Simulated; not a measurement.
# CsAg: candidate structures, part 2 of 4

2 trial structures of CsAg are relaxed, then compared.

DFT PBE, scalar-relativistic, plane waves, PAW. The steps go on from the part before.

### Step 4. Relaxing cell and atoms (candidate A)

input.yaml

```yaml
crystal:
  lattice:
    - [2.6542786307, -6.6886944742, 0.0]
    - [2.6542786307, 6.6886944742, 0.0]
    - [0.0, 0.0, 5.1360012537]
  atoms:
    - { symbol: Cs, position: [0.8569880784, 0.1430119216, 0.25] }
    - { symbol: Cs, position: [0.1430119216, 0.8569880784, 0.75] }
    - { symbol: Ag, position: [0.5520946089, 0.4479053911, 0.25] }
    - { symbol: Ag, position: [0.4479053911, 0.5520946089, 0.75] }
basis:
  ecutwfc: 420
kpoints:
  mp_grid: { grid: [8, 8, 8] }
hamiltonian:
  xc: pbe
scf:
  occupations: { method: gaussian, width: 0.02 }
output:
  forces: true
  stress: true
  eigenvalues: true
relax:
  adjacent_minimum: "off"
  f_tol: 0.01
  max_steps: 80
  cell: { stress_tol: 0.05 }
```

Command:

```sh
> dft run input.yaml --threads 1 --pin off --max-ram 2560MiB --backend cpu --events-out ev --progress --plain --runs-dir out
```

The log of the run:

```text
Warning: RAYON_NUM_THREADS=1 ignored (pool sized by the plan → 1); use --threads N
Engine: dft, aarch64-unknown-linux-gnu
Pseudopotentials: kind: paw
Pseudopotential: Cs, paw, valence charge 9, recommended cutoff 420 eV (normal), Cs.paw
Pseudopotential: Ag, paw, valence charge 19, recommended cutoff 420 eV (normal), Ag.paw
Functional definition: PBE
  parameter kappa = 0.804
  parameter beta = 0.06672455060314922
  exchange = pbe_x(kappa = kappa, mu = beta*pi^2/3)
  correlation = pbe_c(beta = beta)
Crystal: 4 atoms, lattice volume = 182.366 Å³
Basis set: ecut = 420 eV, 3563 PW (Γ), exchange–correlation on 100×100×72 points (8 copies of the dense FFT grid, shifted against one another)
Bands: 34, of which v1, the nominal top of the filled ones, is band 28 counted from 1 (27 counted from 0)
Symmetry: 8 space group operations
Space group: Cmcm (ITA 63), of the structure as read, at distance tolerance 5.7e-5 Å
k-points: 105 of 512
Non-local potential: Cs, projectors of the file, l = 0: 3, l = 1: 2, l = 2: 2, l = 3: 2
Non-local potential: Ag, projectors of the file, l = 0: 3, l = 1: 2, l = 2: 2, l = 3: 1
PAW form: soft (Blöchl's): semilocal exchange-correlation on the pseudo side does not see the compensation charge
PAW one-centre angular grid: Cs, 194 points (default); XC on 64 Gauss nodes
PAW one-centre angular grid: Ag, 590 points (default); XC on 64 Gauss nodes
Initial density: superposition of atomic densities (neutral atoms: chi_scale 0, normalization atom), corrected by the library's trained network
Initial wavefunctions: pseudopotential atomic-orbital guess
Functional: x = pbe(κ = 0.804, μ = 0.2195149727645171), c = pbe(β = 0.06672455060314922)
SCF iter   1: F=—  HF=-26522.574137 eV  |F-HF|=—  |Δ(HF+E_count)|=         —  Δρ=1.52e-3  dr2=7.97e-3  ethr=1.77e-3  ⟨swp⟩=8.7  Hψ=15868  notcnv=0
preconditioner: auto → Resta (q_TF=auto, 2.241 Å⁻¹)  ε∞=5.7  [insulator: Δε(μ)=0.074 eV  Ē_g=7.620 eV  σ=0.020 eV  W_gap=0.99  n_scr=34 (ndim 8)  ℏωp=16.5 eV  f_vac=0.090  D(μ)=0.02/eV (n_scr^D=0)  ε∞_Penn≈5.7]
SCF iter   2: F=—  HF=-26522.575555 eV  |F-HF|=—  |Δ(HF+E_count)|=   1.42e-3  Δρ=7.60e-4  dr2=1.50e-3  ethr=1.42e-5  ⟨swp⟩=2.1  Hψ=6128  notcnv=0  defer=166
SCF iter   3: F=—  HF=-26522.575778 eV  |F-HF|=—  |Δ(HF+E_count)|=   2.22e-4  Δρ=3.69e-4  dr2=5.53e-4  ethr=2.68e-6  ⟨swp⟩=2.5  Hψ=5219  notcnv=0  defer=166
SCF iter   4: F=—  HF=-26522.575968 eV  |F-HF|=—  |Δ(HF+E_count)|=   1.90e-4  Δρ=1.05e-4  dr2=4.92e-5  ethr=9.88e-7  ⟨swp⟩=2.0  Hψ=4486  notcnv=0  defer=166
SCF iter   5: F=—  HF=-26522.576068 eV  |F-HF|=—  |Δ(HF+E_count)|=   1.00e-4  Δρ=3.48e-5  dr2=4.01e-6  ethr=8.79e-8  ⟨swp⟩=2.0  Hψ=5275  notcnv=0  defer=166
SCF iter   6: F=—  HF=-26522.576078 eV  |F-HF|=—  |Δ(HF+E_count)|=   9.48e-6  Δρ=8.45e-6  dr2=2.20e-7  ethr=7.16e-9  ⟨swp⟩=2.2  Hψ=5305  notcnv=0  defer=166
SCF iter   7: F=-26522.576078 eV  HF=-26522.576078 eV  |F-HF|=1.34e-8  |Δ(HF+E_count)|=   5.46e-7  Δρ=2.35e-6  dr2=1.64e-8  ethr=1.79e-10  ⟨swp⟩=9.9  Hψ=15917  notcnv=0
SCF 1 converged in 7 iterations: F = -26522.576078 eV  dr2 = 1.64e-8
relax step   1: F+E_penalty+E_count = -26522.57607833 eV  Δ(F+E_penalty+E_count) = +0.000e0 eV  max|allowed force component| = 7.658e-2 eV/Å  Δτ_max = 0.0000 Å  P = +0.115 GPa  Ω = 182.366 Å³  (7 SCF iters, dr2 threshold 1.00e-7 eV, accepted)
Crystal: 4 atoms, lattice volume = 183.270 Å³
Basis set: ecut = 420 eV, 3591 PW (Γ), exchange–correlation on 100×100×72 points (8 copies of the dense FFT grid, shifted against one another)
Initial density: handed on by an earlier stage of this run
Initial wavefunctions: those handed on with the density
iter 1 solved again at ethr=2.07e-6 eV; its pass at ethr=3.10e-3 eV (dr2=1.16e-3 eV) is discarded
SCF iter   1: F=—  HF=-26522.579187 eV  |F-HF|=—  |Δ(HF+E_count)|=         —  Δρ=7.78e-4  dr2=1.31e-3  ethr=2.07e-6  ⟨swp⟩=2.1  Hψ=18414  notcnv=0
preconditioner: auto → Resta (q_TF=auto, 2.239 Å⁻¹)  ε∞=5.7  [insulator: Δε(μ)=0.093 eV  Ē_g=7.601 eV  σ=0.020 eV  W_gap=1.00  n_scr=34 (ndim 8)  ℏωp=16.5 eV  f_vac=0.098  D(μ)=0.00/eV (n_scr^D=0)  ε∞_Penn≈5.7]
SCF iter   2: F=—  HF=-26522.578799 eV  |F-HF|=—  |Δ(HF+E_count)|=   3.88e-4  Δρ=3.48e-4  dr2=1.60e-4  ethr=2.07e-6  ⟨swp⟩=2.0  Hψ=4825  notcnv=0
SCF iter   3: F=—  HF=-26522.578799 eV  |F-HF|=—  |Δ(HF+E_count)|=   3.09e-7  Δρ=1.06e-4  dr2=1.99e-5  ethr=2.86e-7  ⟨swp⟩=2.0  Hψ=4829  notcnv=0
SCF iter   4: F=—  HF=-26522.578799 eV  |F-HF|=—  |Δ(HF+E_count)|=   4.02e-7  Δρ=5.58e-5  dr2=5.00e-6  ethr=3.55e-8  ⟨swp⟩=2.0  Hψ=4830  notcnv=0
SCF iter   5: F=—  HF=-26522.578799 eV  |F-HF|=—  |Δ(HF+E_count)|=   1.44e-7  Δρ=1.29e-5  dr2=4.50e-7  ethr=8.93e-9  ⟨swp⟩=2.0  Hψ=6277  notcnv=0
SCF iter   6: F=-26522.578799 eV  HF=-26522.578799 eV  |F-HF|=1.85e-8  |Δ(HF+E_count)|=   2.66e-7  Δρ=2.39e-6  dr2=1.69e-8  ethr=6.55e-10  ⟨swp⟩=6.2  Hψ=14546  notcnv=0
SCF 2 converged in 6 iterations: F = -26522.578799 eV  dr2 = 1.69e-8
relax step   2: F+E_penalty+E_count = -26522.57879937 eV  Δ(F+E_penalty+E_count) = -2.721e-3 eV  max|allowed force component| = 6.299e-2 eV/Å  Δτ_max = 0.0124 Å  P = +0.084 GPa  Ω = 183.270 Å³  energy of the carried Pulay correction = -7.685e-5 eV  (6 SCF iters, dr2 threshold 3.67e-7 eV, accepted)
Crystal: 4 atoms, lattice volume = 186.086 Å³
Basis set: ecut = 420 eV, 3643 PW (Γ), exchange–correlation on 100×100×72 points (8 copies of the dense FFT grid, shifted against one another)
iter 1 solved again at ethr=4.73e-5 eV; its pass at ethr=3.10e-3 eV (dr2=2.65e-2 eV) is discarded
SCF iter   1: F=—  HF=-26522.592801 eV  |F-HF|=—  |Δ(HF+E_count)|=         —  Δρ=3.49e-3  dr2=2.71e-2  ethr=4.73e-5  ⟨swp⟩=1.6  Hψ=19054  notcnv=0
preconditioner: auto → Resta (q_TF=auto, 2.233 Å⁻¹)  ε∞=5.6  [insulator: Δε(μ)=0.142 eV  Ē_g=7.601 eV  σ=0.020 eV  W_gap=1.00  n_scr=34 (ndim 8)  ℏωp=16.3 eV  f_vac=0.106  D(μ)=0.00/eV (n_scr^D=0)  ε∞_Penn≈5.6]
SCF iter   2: F=—  HF=-26522.584735 eV  |F-HF|=—  |Δ(HF+E_count)|=   8.07e-3  Δρ=1.52e-3  dr2=3.20e-3  ethr=4.73e-5  ⟨swp⟩=2.0  Hψ=5435  notcnv=0
SCF iter   3: F=—  HF=-26522.583906 eV  |F-HF|=—  |Δ(HF+E_count)|=   8.29e-4  Δρ=4.23e-4  dr2=2.33e-4  ethr=5.72e-6  ⟨swp⟩=2.0  Hψ=4922  notcnv=0
SCF iter   4: F=—  HF=-26522.583995 eV  |F-HF|=—  |Δ(HF+E_count)|=   8.90e-5  Δρ=1.97e-4  dr2=6.56e-5  ethr=4.16e-7  ⟨swp⟩=2.0  Hψ=5594  notcnv=0
SCF iter   5: F=—  HF=-26522.583985 eV  |F-HF|=—  |Δ(HF+E_count)|=   9.73e-6  Δρ=4.02e-5  dr2=5.26e-6  ethr=1.17e-7  ⟨swp⟩=2.0  Hψ=6171  notcnv=0
SCF iter   6: F=—  HF=-26522.583990 eV  |F-HF|=—  |Δ(HF+E_count)|=   5.58e-6  Δρ=1.24e-5  dr2=4.41e-7  ethr=9.39e-9  ⟨swp⟩=2.0  Hψ=5458  notcnv=0
SCF iter   7: F=-26522.583991 eV  HF=-26522.583991 eV  |F-HF|=7.78e-8  |Δ(HF+E_count)|=   6.09e-7  Δρ=4.75e-6  dr2=7.22e-8  ethr=4.43e-10  ⟨swp⟩=6.6  Hψ=14952  notcnv=0
SCF 3 converged in 7 iterations: F = -26522.583991 eV  dr2 = 7.22e-8
relax step   3: F+E_penalty+E_count = -26522.58399114 eV  Δ(F+E_penalty+E_count) = -5.192e-3 eV  max|allowed force component| = 5.486e-3 eV/Å  Δτ_max = 0.0568 Å  P = +0.028 GPa  Ω = 186.086 Å³  energy of the carried Pulay correction = -3.138e-4 eV  (7 SCF iters, dr2 threshold 2.48e-7 eV, accepted)
Crystal: 4 atoms, lattice volume = 186.850 Å³
Basis set: ecut = 420 eV, 3655 PW (Γ), exchange–correlation on 100×100×72 points (8 copies of the dense FFT grid, shifted against one another)
iter 1 solved again at ethr=4.71e-7 eV; its pass at ethr=3.10e-3 eV (dr2=2.64e-4 eV) is discarded
SCF iter   1: F=—  HF=-26522.584084 eV  |F-HF|=—  |Δ(HF+E_count)|=         —  Δρ=3.14e-4  dr2=3.37e-4  ethr=4.71e-7  ⟨swp⟩=2.2  Hψ=18051  notcnv=0
preconditioner: auto → Resta (q_TF=auto, 2.232 Å⁻¹)  ε∞=5.6  [insulator: Δε(μ)=0.155 eV  Ē_g=7.594 eV  σ=0.020 eV  W_gap=1.00  n_scr=34 (ndim 8)  ℏωp=16.3 eV  f_vac=0.106  D(μ)=0.00/eV (n_scr^D=0)  ε∞_Penn≈5.6]
SCF iter   2: F=—  HF=-26522.584005 eV  |F-HF|=—  |Δ(HF+E_count)|=   7.92e-5  Δρ=1.34e-4  dr2=2.45e-5  ethr=4.71e-7  ⟨swp⟩=2.0  Hψ=4829  notcnv=0
SCF iter   3: F=—  HF=-26522.584013 eV  |F-HF|=—  |Δ(HF+E_count)|=   7.86e-6  Δρ=5.28e-5  dr2=7.24e-6  ethr=4.38e-8  ⟨swp⟩=2.0  Hψ=6284  notcnv=0
SCF iter   4: F=—  HF=-26522.584041 eV  |F-HF|=—  |Δ(HF+E_count)|=   2.79e-5  Δρ=1.42e-5  dr2=5.08e-7  ethr=1.29e-8  ⟨swp⟩=2.0  Hψ=4664  notcnv=0
SCF iter   5: F=—  HF=-26522.584041 eV  |F-HF|=—  |Δ(HF+E_count)|=   6.22e-8  Δρ=3.12e-6  dr2=3.36e-8  ethr=9.07e-10  ⟨swp⟩=3.0  Hψ=6510  notcnv=0
SCF iter   6: F=-26522.584041 eV  HF=-26522.584041 eV  |F-HF|=1.00e-9  |Δ(HF+E_count)|=   2.53e-8  Δρ=6.96e-7  dr2=2.31e-9  ethr=1.79e-11  ⟨swp⟩=4.8  Hψ=12482  notcnv=0
SCF 4 converged in 6 iterations: F = -26522.584041 eV  dr2 = 2.31e-9
relax step   4: F+E_penalty+E_count = -26522.58404104 eV  Δ(F+E_penalty+E_count) = -4.991e-5 eV  max|allowed force component| = 4.716e-3 eV/Å  Δτ_max = 0.0018 Å  P = -0.025 GPa  Ω = 186.850 Å³  energy of the carried Pulay correction = -3.775e-4 eV  (6 SCF iters, dr2 threshold 1.00e-8 eV, accepted)
Initial wavefunctions: pseudopotential atomic-orbital guess (no wavefunctions were taken with the density)
iter 1 solved again at ethr=1.53e-7 eV; its pass at ethr=3.10e-3 eV (dr2=8.57e-5 eV) is discarded
SCF iter   1: F=—  HF=-26522.584320 eV  |F-HF|=—  |Δ(HF+E_count)|=         —  Δρ=3.85e-5  dr2=4.25e-7  ethr=1.53e-7  ⟨swp⟩=3.0  Hψ=25592  notcnv=0
preconditioner: auto → Resta (q_TF=auto, 2.232 Å⁻¹)  ε∞=5.6  [insulator: Δε(μ)=0.154 eV  Ē_g=7.586 eV  σ=0.020 eV  W_gap=1.00  n_scr=34 (ndim 8)  ℏωp=16.3 eV  f_vac=0.106  D(μ)=0.00/eV (n_scr^D=0)  ε∞_Penn≈5.6]
SCF iter   2: F=—  HF=-26522.584377 eV  |F-HF|=—  |Δ(HF+E_count)|=   5.64e-5  Δρ=1.84e-5  dr2=1.11e-7  ethr=7.60e-10  ⟨swp⟩=2.3  Hψ=6526  notcnv=0
SCF iter   3: F=—  HF=-26522.584382 eV  |F-HF|=—  |Δ(HF+E_count)|=   5.60e-6  Δρ=5.36e-6  dr2=1.20e-8  ethr=1.98e-10  ⟨swp⟩=2.0  Hψ=4830  notcnv=0
SCF iter   4: F=—  HF=-26522.584383 eV  |F-HF|=—  |Δ(HF+E_count)|=   3.67e-7  Δρ=5.39e-7  dr2=4.78e-10  ethr=2.14e-11  ⟨swp⟩=2.0  Hψ=6507  notcnv=0
SCF iter   5: F=—  HF=-26522.584383 eV  |F-HF|=—  |Δ(HF+E_count)|=   1.43e-9  Δρ=9.17e-8  dr2=4.90e-11  ethr=1.00e-12  ⟨swp⟩=2.2  Hψ=4669  notcnv=0
SCF iter   6: F=-26522.584383 eV  HF=-26522.584383 eV  |F-HF|=7.28e-12  |Δ(HF+E_count)|=  4.73e-11  Δρ=5.55e-8  dr2=8.45e-12  ethr=1.00e-12  ⟨swp⟩=4.9  Hψ=11975  notcnv=0
SCF 5 converged in 6 iterations: F = -26522.584383 eV  dr2 = 8.45e-12
relax step   5: F+E_penalty+E_count = -26522.58438256 eV  Δ(F+E_penalty+E_count) = -3.415e-4 eV  max|allowed force component| = 4.746e-3 eV/Å  Δτ_max = 0.0000 Å  P = -0.027 GPa  Ω = 186.850 Å³  stress off target by 4.18e-2 GPa  SCF on the basis re-selected at this cell (its energy is not comparable with the rows above)  (6 SCF iters)
basis re-selected at this cell: Δ(F+E_penalty+E_count) = -3.415e-4 eV, ΔP = -0.002 GPa vs the last step (what re-selecting the basis moved, of the pressure what is left beyond the Pulay correction that the steps carried, after the strain that the cell walked since its last selection, with what the two solves' SCF thresholds leave and, on support functions, any second-order correction that the steps lacked; it is no measure of the basis error at this ecutwfc). This SCF's stress stands 4.18e-2 GPa from its target on what of the cell is left free (relax.cell.stress_tol is 5.00e-2 GPa) and its largest allowed force component is 4.75e-3 eV/Å (relax.f_tol is 1.00e-2 eV/Å): within both
SCF converged after 6 iterations
Free energy (F): -26522.584383 eV
Harris-Foulkes:  -26522.584383 eV  (|F-HF|=7.28e-12)
Internal energy: -26522.584383 eV  (E = F + TS)
E sigma→0 (E₀):  -26522.584383 eV
Fermi energy:    6.123953 eV
--- Per-component energies (eV) ---
  E_band       = -978.477150
  E_kinetic    = 1341.014648
  E_local      = -9295.863666  (includes V_loc(G=0)·N_el)
  E_nonlocal   = 220.397801
  E_hartree    = 4172.431068
  E_xc         = -716.739772
  E_vxc        = -720.201433  (∫ρ·V_xc dr)
  E_paw        = -17939.275864  (= ΣΔE_a)
  E_vpaw       = -868.687100  (= ΣTr[D̂ρ^β])
  E_aug_tail   = 0.000623  (compensation charges beyond the density's cutoff)
  E_ewald      = -4304.549221
  E_smearing   = -0.000000  (= −TS)
  E_closure    = -0.000000  (closes the sum)
  Σ components = -26522.584383   (vs F -26522.584383, Δ=0.00e0)
--- Forces (eV/Å), atoms counted from 1 ---
  atom   1  Cs     0.00000000    -0.00474565     0.00000000
  atom   2  Cs     0.00000000     0.00474565     0.00000000
  atom   3  Ag     0.00000000     0.00419928     0.00000000
  atom   4  Ag     0.00000000    -0.00419928     0.00000000
  max |Σ_I F_I| component: 0.00e0 eV/Å
--- Stress (GPa, compression-positive) ---
       -0.020769       0.000000       0.000000
        0.000000      -0.041837       0.000000
        0.000000       0.000000      -0.017723
  P = ⅓ Tr σ = -0.0268 GPa (-0.268 kbar)
--- Band table (eV; the first three rows and the last of 105) ---
  k-point 0: bands = ["-85.4293", "-85.4230", "-48.9366", "-48.9320", "-48.9240", "-48.9040", "-48.8927", "-48.8634", "-16.8487", "-16.7983", "-3.9159", "-3.7421", "-3.6829", "-3.5685", "-3.5339", "-3.5095", "1.5497", "1.7520", "1.9395", "1.9945", "2.1634", "2.2680", "2.3255", "2.4119", "2.4371", "2.6533", "2.8224", "5.6968", "7.6396", "7.8347", "7.8822", "8.5056", "9.1982", "9.3315"]
  k-point 1: bands = ["-85.4291", "-85.4232", "-48.9352", "-48.9317", "-48.9243", "-48.9051", "-48.8918", "-48.8647", "-16.8461", "-16.7995", "-3.8990", "-3.7564", "-3.6771", "-3.5712", "-3.5660", "-3.5230", "1.5542", "1.7709", "1.7807", "2.1384", "2.1428", "2.2283", "2.2766", "2.4652", "2.5600", "2.6438", "2.8958", "5.7761", "7.5261", "7.7340", "7.8340", "8.4233", "9.0858", "9.1316"]
  k-point 2: bands = ["-85.4284", "-85.4239", "-48.9312", "-48.9308", "-48.9251", "-48.9082", "-48.8890", "-48.8684", "-16.8389", "-16.8033", "-3.8515", "-3.7873", "-3.6610", "-3.6446", "-3.5798", "-3.5623", "1.5481", "1.6317", "1.8219", "2.0915", "2.1578", "2.2178", "2.3057", "2.5697", "2.6075", "2.7475", "3.1499", "5.8014", "6.9283", "7.7615", "7.9749", "8.4673", "8.6994", "8.7470"]
  k-point 104: bands = ["-85.4261", "-85.4261", "-48.9280", "-48.9280", "-48.9190", "-48.9190", "-48.8794", "-48.8794", "-16.8185", "-16.8185", "-3.9574", "-3.9574", "-3.6144", "-3.6144", "-3.5303", "-3.5303", "1.5135", "1.5135", "1.9445", "1.9445", "2.1623", "2.1623", "2.4444", "2.4444", "2.8472", "2.8472", "4.5437", "4.5437", "6.8472", "6.8472", "8.5246", "8.5246", "9.2009", "9.2009"]
--- Relaxed structure (4 steps of the walk, 4 accepted, 1 SCFs on fresh bases) ---
  F+E_penalty+E_count = -26522.58438256 eV   max|allowed force component| = 4.746e-3 eV/Å   (the final SCF, on the basis selected at the relaxed cell)
  cell:  # Å, volume = 186.8505 Å³
    - [2.712746642729766, -6.677438628396316, 0.0]
    - [2.712746642729766, 6.677438628396316, 0.0]
    - [0.0, 0.0, 5.15756950797583]
  atoms:
    - { symbol: Cs, position: [0.8566249798686476, 0.14337502013135234, 0.25] }
    - { symbol: Cs, position: [0.14337502013135234, 0.8566249798686476, 0.75] }
    - { symbol: Ag, position: [0.5470535687367528, 0.4529464312632471, 0.25] }
    - { symbol: Ag, position: [0.4529464312632471, 0.5470535687367528, 0.75] }
```

Run time: 2.3 min. Hardware: 1 thread of Arm Neoverse V2, shared host; peak memory 0.76 GiB.

Relaxation path:

| step | E - E(step 1) (eV/cell) | largest force component (eV/Å) | pressure (GPa) | volume (Å³) |
| --- | --- | --- | --- | --- |
| 1 | 0.0000 | 0.0766 | 0.12 | 182.37 |
| 2 | -0.0027 | 0.0630 | 0.08 | 183.27 |
| 3 | -0.0079 | 0.0055 | 0.03 | 186.09 |
| 4 | -0.0080 | 0.0047 | -0.02 | 186.85 |
| 5 | -0.0083 | 0.0047 | -0.03 | 186.85 |

Step 1 is the start. Step 5 repeats the geometry before it on a plane-wave basis chosen anew for that cell, so its energy need not be comparable with the rows above.

Lengths and angles in the start's conventional setting:

|  | before | after | change |
| --- | --- | --- | --- |
| a (Å) | 5.309 | 5.425 | +2.2 % |
| b (Å) | 13.377 | 13.355 | -0.2 % |
| c (Å) | 5.136 | 5.158 | +0.4 % |
| volume (Å³/atom) | 45.59 | 46.71 | +2.5 % |
| shortest distance (Å) | 2.922 | 2.869 | -1.8 % |
| space group (0.01 Å) | Cmcm | Cmcm | same |

Forces and stress were held to the start's 8 operations: a distortion of lower symmetry was not tested.

### Step 5. Candidate B: CuPt (L1_1) type (R-3m, No. 166)

Symmetry: R-3m, No. 166, trigonal system. The conventional cell has a = 3.576 Å, b = 3.576 Å, c = 17.084 Å, α = 90.00°, β = 90.00°, γ = 120.00°. Cs (site symmetry -3m) is surrounded by 6 Ag at 3.52 Å and 6 Cs at 3.58 Å. Ag (site symmetry -3m) has 6 Cs at 3.52 Å and 6 Ag at 3.58 Å as nearest neighbours.

```
Cs Ag
1.0
     1.78783    1.03221    5.69458
    -1.78783    1.03221    5.69458
     0.00000   -2.06441    5.69458
Cs Ag
1 1
Direct
  0.00000 0.00000 0.00000
  0.50000 0.50000 0.50000
```

### Step 6. Probe: one point at the start (candidate B)

input.yaml

```yaml
crystal:
  lattice:
    - [1.7878343049, 1.0322066172, 5.6945833416]
    - [-1.7878343049, 1.0322066172, 5.6945833416]
    - [0.0, -2.0644132344, 5.6945833416]
  atoms:
    - { symbol: Cs, position: [0.0, 0.0, 0.0] }
    - { symbol: Ag, position: [0.5, 0.5, 0.5] }
basis:
  ecutwfc: 420
kpoints:
  mp_grid: { grid: [6, 6, 6] }
hamiltonian:
  xc: pbe
scf:
  occupations: { method: gaussian, width: 0.1 }
  lower_state_search: "off"
output:
  forces: true
  stress: true
  eigenvalues: true
```

Command:

```sh
> dft run input.yaml --threads 1 --pin off --max-ram 2560MiB --backend cpu --events-out ev --progress --plain --runs-dir out
```

The log of the run, shortened:

```text
[...]
SCF converged after 6 iterations
Free energy (F): -13260.327636 eV
[...]
E sigma→0 (E₀):  -13260.326528 eV
Entropy (-TS):   -0.002215 eV (-1.108 meV/atom)
Fermi energy:    10.430174 eV
[...]
--- Forces (eV/Å), atoms counted from 1 ---
  atom   1  Cs     0.00000000     0.00000000    -0.00000000
  atom   2  Ag    -0.00000000     0.00000000     0.00000000
[...]
--- Stress (GPa, compression-positive) ---
        4.855842       0.000000       0.000000
       -0.000000       4.855842       0.000000
        0.000000       0.000000       1.560794
  P = ⅓ Tr σ = 3.7575 GPa (37.575 kbar)
--- Band table (eV; the first three rows and the last of 32) ---
  k-point 0: bands = ["-81.3309", "-44.9261", "-44.7558", "-44.7558", "-13.6902", "-0.4365", "1.1666", "1.1666", "5.7773", "6.3252", "6.3252", "6.3908", "6.3977", "6.3977", "11.3033", "13.3793", "14.1908", "14.1908"]
[...]
```

It took 1.8 s on 1 thread of Arm Neoverse V2, shared host; peak memory 0.33 GiB.

Read-out: pressure 3.8 GPa, largest force 0.00 eV/Å, gap on this mesh none (metal). By this gap the next run takes a mesh of 18×18×18.

[end of part 2 of 4]
